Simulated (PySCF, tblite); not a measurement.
# C3H11FSSi2: geometry, infrared bands and NMR shifts

Wanted: the infrared bands and NMR shifts of C3H11FSSi2 (`CS[C@@](F)([SiH3])C[SiH3]`), by calculation.

Programs: tblite 0.8.0 and PySCF 2.14.0, with density-fitted response routines of our own. Each step states its level of theory. These are calculated values for one molecule in the gas phase, unless marked as measured. Atoms are numbered from 0 throughout.

## 1. The molecule as given

18 atoms, charge 0, multiplicity 1; geometry from: force field or distance geometry start.

Bonds of the start (Å): C0–S1 1.81, S1–C2 1.80, C2–F3 1.37, C2–Si4 1.87, C2–C5 1.54, C5–Si6 1.86, C0–H7 1.14, C0–H8 1.11, C0–H9 1.10, Si4–H10 1.46, Si4–H11 1.49, Si4–H12 1.48, C5–H13 1.10, C5–H14 1.12, Si6–H15 1.48, Si6–H16 1.48, Si6–H17 1.47.

## 2. Relaxing the molecule with GFN2-xTB

The job: settings as JSON, then the geometry in Å.

```
{"job": {"kind": "relax", "xc": "GFN2-xTB", "basis": "xTB"}, "charge": 0, "multiplicity": 1}
C      2.748300     0.563400     0.022400
S      1.347700    -0.391600    -0.613300
C     -0.252700     0.195100    -0.031600
F     -0.286200    -0.012000     1.322300
Si    -0.501800     2.002500    -0.443800
C     -1.401800    -0.553100    -0.730400
Si    -1.311200    -2.379500    -0.383900
H      2.408900     1.625300     0.245000
H      3.233500     0.123400     0.922000
H      3.515100     0.621300    -0.768100
H      0.136400     2.909500     0.500100
H     -1.977200     2.211300    -0.441600
H     -0.027300     2.209300    -1.832100
H     -2.365900    -0.163300    -0.360600
H     -1.265000    -0.395200    -1.826100
H     -2.424600    -3.003300    -1.131600
H     -1.569900    -2.605000     1.053600
H     -0.014900    -2.951800    -0.778800
```

Run with:

```console
$ OMP_NUM_THREADS=1 python probes_run.py task.json out
```

The driver reads the jobs from task.json and runs them one after another.

Standard output:

```text
step      E/eV     max force
  0    -637.79304    1.809
  1    -637.97188    0.957
  2    -638.04489    0.518
  3    -638.06753    0.445
  4    -638.09024    0.230
  5    -638.10060    0.235
  6    -638.11054    0.214
  7    -638.11876    0.239
  8    -638.12848    0.255
  9    -638.14017    0.305
 10    -638.15127    0.254
 11    -638.15831    0.219
 12    -638.16362    0.221
 13    -638.17012    0.187
 14    -638.17721    0.208
 15    -638.18270    0.152
 16    -638.18591    0.114
 17    -638.18823    0.119
 18    -638.19072    0.115
 19    -638.19308    0.134
 20    -638.19484    0.108
 21    -638.19650    0.113
 22    -638.19899    0.161
 23    -638.20280    0.182
 24    -638.20709    0.159
 25    -638.21023    0.098
 26    -638.21190    0.080
 27    -638.21315    0.083
 28    -638.21503    0.098
 29    -638.21737    0.107
 30    -638.21953    0.093
 31    -638.22118    0.096
 32    -638.22264    0.091
 33    -638.22397    0.089
 34    -638.22540    0.095
 35    -638.22722    0.108
 36    -638.22968    0.128
 37    -638.23249    0.142
 38    -638.23465    0.105
 39    -638.23591    0.074
 40    -638.23706    0.092
 41    -638.23866    0.122
 42    -638.24059    0.157
 43    -638.24274    0.143
 44    -638.24495    0.124
 45    -638.24715    0.107
 46    -638.24919    0.131
 47    -638.25229    0.115
 48    -638.25436    0.096
 49    -638.25558    0.089
 50    -638.25649    0.093
 51    -638.25737    0.094
 52    -638.25823    0.066
 53    -638.25929    0.063
 54    -638.25999    0.078
 55    -638.26098    0.068
 56    -638.26155    0.066
 57    -638.26195    0.054
 58    -638.26231    0.062
 59    -638.26273    0.061
 60    -638.26315    0.067
 61    -638.26349    0.056
 62    -638.26375    0.045
 63    -638.26399    0.060
 64    -638.26426    0.050
 65    -638.26453    0.046
 66    -638.26485    0.045
 67    -638.26511    0.065
 68    -638.26535    0.062
 69    -638.26559    0.038
 70    -638.26583    0.032
 71    -638.26605    0.030
 72    -638.26623    0.043
 73    -638.26643    0.041
 74    -638.26667    0.030
 75    -638.26697    0.032
 76    -638.26726    0.039
 77    -638.26753    0.044
 78    -638.26780    0.047
 79    -638.26813    0.045
 80    -638.26854    0.051
 81    -638.26894    0.050
 82    -638.26923    0.056
 83    -638.26955    0.050
 84    -638.26990    0.046
 85    -638.27038    0.048
 86    -638.27069    0.041
 87    -638.27092    0.046
 88    -638.27108    0.043
 89    -638.27136    0.039
 90    -638.27179    0.059
 91    -638.27232    0.057
 92    -638.27273    0.042
 93    -638.27295    0.045
 94    -638.27318    0.044
 95    -638.27342    0.041
 96    -638.27420    0.029
 97    -638.27457    0.040
 98    -638.27496    0.043
 99    -638.27520    0.039
100    -638.27550    0.038
101    -638.27580    0.032
102    -638.27608    0.037
103    -638.27624    0.023
104    -638.27632    0.024
105    -638.27644    0.022
106    -638.27665    0.029
107    -638.27689    0.029
108    -638.27705    0.016
109    -638.27710    0.014
110    -638.27712    0.013
111    -638.27715    0.014
112    -638.27720    0.018
113    -638.27726    0.017
114    -638.27732    0.014
115    -638.27735    0.011
116    -638.27737    0.008
```

Relaxation path: (not every step is listed)

```csv
step,energy from step 0 (eV),largest force (eV/Å)
0,0.0000,1.8086
1,-0.1788,0.9565
2,-0.2518,0.5177
3,-0.2745,0.4451
4,-0.2972,0.2303
5,-0.3076,0.2350
6,-0.3175,0.2137
7,-0.3257,0.2385
8,-0.3354,0.2546
18,-0.3977,0.1147
28,-0.4220,0.0981
38,-0.4416,0.1051
48,-0.4613,0.0956
58,-0.4693,0.0616
68,-0.4723,0.0618
78,-0.4748,0.0467
88,-0.4780,0.0431
98,-0.4819,0.0429
108,-0.4840,0.0156
111,-0.4841,0.0136
112,-0.4842,0.0182
113,-0.4842,0.0170
114,-0.4843,0.0142
115,-0.4843,0.0114
116,-0.4843,0.0081
```

Distances of close pairs at the start and the end, largest changes first:

```csv
bond,before (Å),after (Å),change (Å)
C2–Si4,1.870,1.929,+0.058
C5–Si6,1.861,1.912,+0.051
C0–H7,1.137,1.086,-0.050
S1–C2,1.801,1.840,+0.039
Si4–H11,1.490,1.460,-0.030
C0–H8,1.113,1.085,-0.027
C2–F3,1.370,1.396,+0.026
C5–H14,1.115,1.090,-0.025
```

The next job starts from the end point, and lists it.

## 3. Harmonic vibrations with GFN2-xTB

The job: settings as JSON, then the geometry in Å.

```
{"job": {"kind": "ir", "xc": "GFN2-xTB", "basis": "xTB"}, "charge": 0, "multiplicity": 1}
C      2.567786     0.592047     0.060034
S      1.364875    -0.303926    -0.963823
C     -0.221155     0.234696    -0.201861
F     -0.136372    -0.031897     1.165458
Si    -0.495749     2.130695    -0.425990
C     -1.332352    -0.609373    -0.795085
Si    -1.218679    -2.467818    -0.358793
H      2.614106     1.635577    -0.238813
H      2.284390     0.494944     1.103371
H      3.527053     0.112922    -0.109122
H      0.434341     2.844328     0.445659
H     -1.873480     2.399436    -0.022728
H     -0.259095     2.417666    -1.837185
H     -2.287319    -0.216115    -0.437881
H     -1.311283    -0.472980    -1.876430
H     -2.424671    -3.081491    -0.922441
H     -1.215164    -2.612113     1.094949
H     -0.025993    -3.060280    -0.955734
```

Standard output:

```text
mode    cm-1     km/mol
  1      17.6      0.97
  2      44.0      2.74
  3      91.0      0.95
  4     123.1      0.38
  5     127.9      2.80
  6     146.7      1.37
  7     181.3      1.76
  8     205.7      2.30
  9     213.0      2.43
 10     295.8      1.41
 11     329.4     12.88
 12     379.3      5.85
 13     498.1     29.49
 14     517.9     12.45
 15     537.4      6.74
 16     557.6     97.99
 17     619.3     46.07
 18     727.8      7.76
 19     732.4     17.09
 20     746.4    157.18
 21     751.0     51.81
 22     767.2    325.17
 23     771.9    214.26
 24     777.9    115.80
 25     792.0    460.51
 26     801.4     99.86
 27     838.1    137.18
 28     945.7     25.45
 29     949.0     25.18
 30     954.8     55.50
 31    1086.1      5.48
 32    1165.1      5.23
 33    1254.7     28.28
 34    1315.9      1.01
 35    1445.0      9.12
 36    1452.4      6.15
 37    1455.5      1.58
 38    2249.6    349.54
 39    2294.6    145.01
 40    2296.6    332.43
 41    2300.4     91.89
 42    2307.0    294.80
 43    2315.6    381.27
 44    2953.6     37.97
 45    2993.1     19.97
 46    3020.0     11.82
 47    3041.4      2.68
 48    3055.3      3.46
```

Which atoms move in the most intense modes:

```csv
cm⁻¹,km/mol,atoms
746,157.2,"H12 47 %, H10 16 %, H11 11 %"
767,325.2,"H12 30 %, H10 24 %, H11 20 %"
772,214.3,"H16 48 %, H17 29 %"
792,460.5,"H17 24 %, H10 21 %, H15 20 %, H11 16 %"
2250,349.5,H15 97 %
2297,332.4,"H10 66 %, H11 22 %"
2307,294.8,H17 90 %
2316,381.3,H12 88 %
```

## 4. Shielding tensors: PBE0/pcSseg-1

Settings changed since step 3:

```diff
@@ -1,2 +1,2 @@
-{"job": {"kind": "ir", "xc": "GFN2-xTB", "basis": "xTB"}, "charge": 0, "multiplicity": 1}
+{"job": {"kind": "nmr", "xc": "PBE0", "basis": "pcSseg-1"}, "charge": 0, "multiplicity": 1}
 C      2.567786     0.592047     0.060034
```

Level: GIAO PBE0/pcSseg-1 NMR shielding, non-relativistic, gas phase.

Standard output:

```text
coarse grid: 16040 points
cycle   1  E = -1197.1387057982  dE =  3.531e-01  |g| = 5.174e-01  |ddm| = 3.738e+00
cycle   2  E = -1197.1020898728  dE =  3.662e-02  |g| = 7.264e-01  |ddm| = 8.473e-01
cycle   3  E = -1197.1896571916  dE = -8.757e-02  |g| = 7.880e-02  |ddm| = 4.951e-01
cycle   4  E = -1197.1907197215  dE = -1.063e-03  |g| = 3.384e-02  |ddm| = 9.700e-02
cycle   5  E = -1197.1909880357  dE = -2.683e-04  |g| = 6.166e-03  |ddm| = 3.530e-02
cycle   6  E = -1197.1909963960  dE = -8.360e-06  |g| = 2.348e-03  |ddm| = 9.005e-03
final grid: 139920 points
cycle   7  E = -1197.2407499337  dE = -2.802e-05  |g| = 9.430e-03  |ddm| = 2.628e-02
cycle   8  E = -1197.2407279539  dE =  2.198e-05  |g| = 1.339e-02  |ddm| = 2.167e-02
cycle   9  E = -1197.2407714344  dE = -4.348e-05  |g| = 1.188e-03  |ddm| = 1.308e-02
cycle  10  E = -1197.2407717326  dE = -2.982e-07  |g| = 3.016e-04  |ddm| = 1.268e-03
cycle  11  E = -1197.2407717527  dE = -2.012e-08  |g| = 6.945e-05  |ddm| = 2.948e-04
cycle  12  E = -1197.2407717537  dE = -1.026e-09  |g| = 2.713e-05  |ddm| = 1.067e-04
cycle  13  E = -1197.2407717539  dE = -1.342e-10  |g| = 6.263e-06  |ddm| = 2.569e-05
converged SCF energy = -1197.2407717539

GIAO shielding tensors (ppm)
atom      isotropic    diamagn.    paramagn.     s11        s22        s33       span
  0 C      169.607     252.369     -82.762    154.728    166.928    187.166     32.438
  1 S      452.529    1059.183    -606.654    248.779    402.373    706.435    457.656
  2 C       81.715     249.349    -167.634     48.561     62.896    133.687     85.126
  3 F      352.023     479.128    -127.105    303.447    368.796    383.827     80.381
  4 Si     407.389     881.117    -473.728    367.153    396.469    458.545     91.391
  5 C      163.230     252.856     -89.626    147.506    151.672    190.513     43.007
  6 Si     434.431     879.061    -444.630    418.923    425.933    458.436     39.512
  7 H       29.204      30.751      -1.548     23.640     27.627     36.344     12.705
  8 H       29.079      32.023      -2.944     23.460     28.656     35.122     11.662
  9 H       29.745      29.565       0.180     24.369     26.761     38.105     13.737
 10 H       27.178      30.395      -3.217     23.174     26.818     31.542      8.368
 11 H       27.711      29.984      -2.273     24.030     26.193     32.910      8.880
 12 H       27.681      29.956      -2.275     24.299     26.090     32.653      8.354
 13 H       29.860      31.767      -1.907     24.040     29.583     35.956     11.917
 14 H       30.308      31.593      -1.285     26.235     29.117     35.571      9.336
 15 H       28.089      28.168      -0.079     24.561     25.605     34.101      9.540
 16 H       27.619      28.951      -1.332     23.610     26.766     32.482      8.872
 17 H       27.163      28.767      -1.604     22.342     27.519     31.628      9.286
```

Run time: 44 s. Hardware: 1 thread of Intel Xeon, shared host; peak memory 0.88 GiB.

Shifts follow as δ = σ(reference) − σ, with reference shieldings (ppm) from runs at the same level and on the same kind of geometry: ¹H TMS 31.72, ¹³C TMS 186.9, ²⁹Si TMS 349.2, ¹⁹F CFCl3 170.9, ³³S CS2 504. The references are single molecules in the gas phase. Atoms listed in one row are averaged.

```csv
atoms,environment,σ (ppm),δ (ppm),δ scaled to CDCl3
C2,fully substituted sp3 carbon bonded to F and S and Si,81.7,105.2,96.4
C5,sp3 CH2 bonded to Si,163.2,23.7,21.2
C0,methyl carbon bonded to S,169.6,17.3,10.6
"H10, H11, H12",hydrogen on a silicon bonded to C,27.52,4.19,–
"H15, H16, H17",hydrogen on a silicon bonded to C,27.62,4.09,–
"H7, H8, H9",hydrogen on a methyl carbon bonded to S,29.34,2.37,2.34
H13,hydrogen on an sp3 CH2 bonded to Si,29.86,1.86,1.86
H14,hydrogen on an sp3 CH2 bonded to Si,30.31,1.41,1.43
S1,sulfide sulfur,453,51,–
F3,fluorine on an sp3 carbon,352.0,-181.1,–
Si4,"silicon bonded to C, 3 H",407.4,-58.2,–
Si6,"silicon bonded to C, 3 H",434.4,-85.3,–
```

The scaled column applies a straight-line fit of computed shieldings to shifts measured in CDCl3, with any fitted terms for Cl, Br or S neighbours, and one for carbons that bear F (root-mean-square error 0.16 ppm for H, 1.9 ppm for C).

The run also stored atomic charges by several schemes (e):

```csv
atoms,Mulliken,IAO,Hirshfeld,ESP fit
C0,-0.39,-0.51,-0.12,-0.41
S1,-0.02,0.07,0.01,-0.12
C2,-0.25,-0.02,0.01,-0.02
F3,-0.31,-0.32,-0.10,-0.12
Si4,0.54,0.59,0.30,0.35
C5,-0.47,-0.55,-0.17,-0.43
Si6,0.52,0.60,0.30,0.46
```

Mayer bond orders: C0–S1 0.99, S1–C2 1.01, C2–F3 0.82, C2–Si4 0.80, C2–C5 0.99, C5–Si6 0.87.

## 5. Summary of results

```
                                 quantity                             value
strongest single infrared mode (GFN2-xTB)              792 cm⁻¹, 461 km/mol
             zero-point energy (GFN2-xTB)                     76.4 kcal/mol
   ¹³C shifts against TMS (PBE0/pcSseg-1)             105.2, 23.7, 17.3 ppm
    ¹H shifts against TMS (PBE0/pcSseg-1)  4.19, 4.09, 2.37, 1.86, 1.41 ppm
   ³³S shifts against CS2 (PBE0/pcSseg-1)                            51 ppm
 ¹⁹F shifts against CFCl3 (PBE0/pcSseg-1)                        -181.1 ppm
  ²⁹Si shifts against TMS (PBE0/pcSseg-1)                  -58.2, -85.3 ppm
```

Relaxing lowered the energy by 0.484 eV in 116 steps; the bonded pair that moved most is C2–Si4, from 1.870 to 1.929 Å. All 48 modes are real, so the xTB geometry is a minimum. The strongest single mode, at 792 cm⁻¹, is spread over several atoms, H17, H10, H15, H11 among them. GFN2-xTB is a fitted tight-binding method: band positions and strengths are rough. Its intensities can rank the bands wrongly. At PBE0/pcSseg-1: The largest span, 458 ppm, is at S1, where the paramagnetic term is -607 ppm.
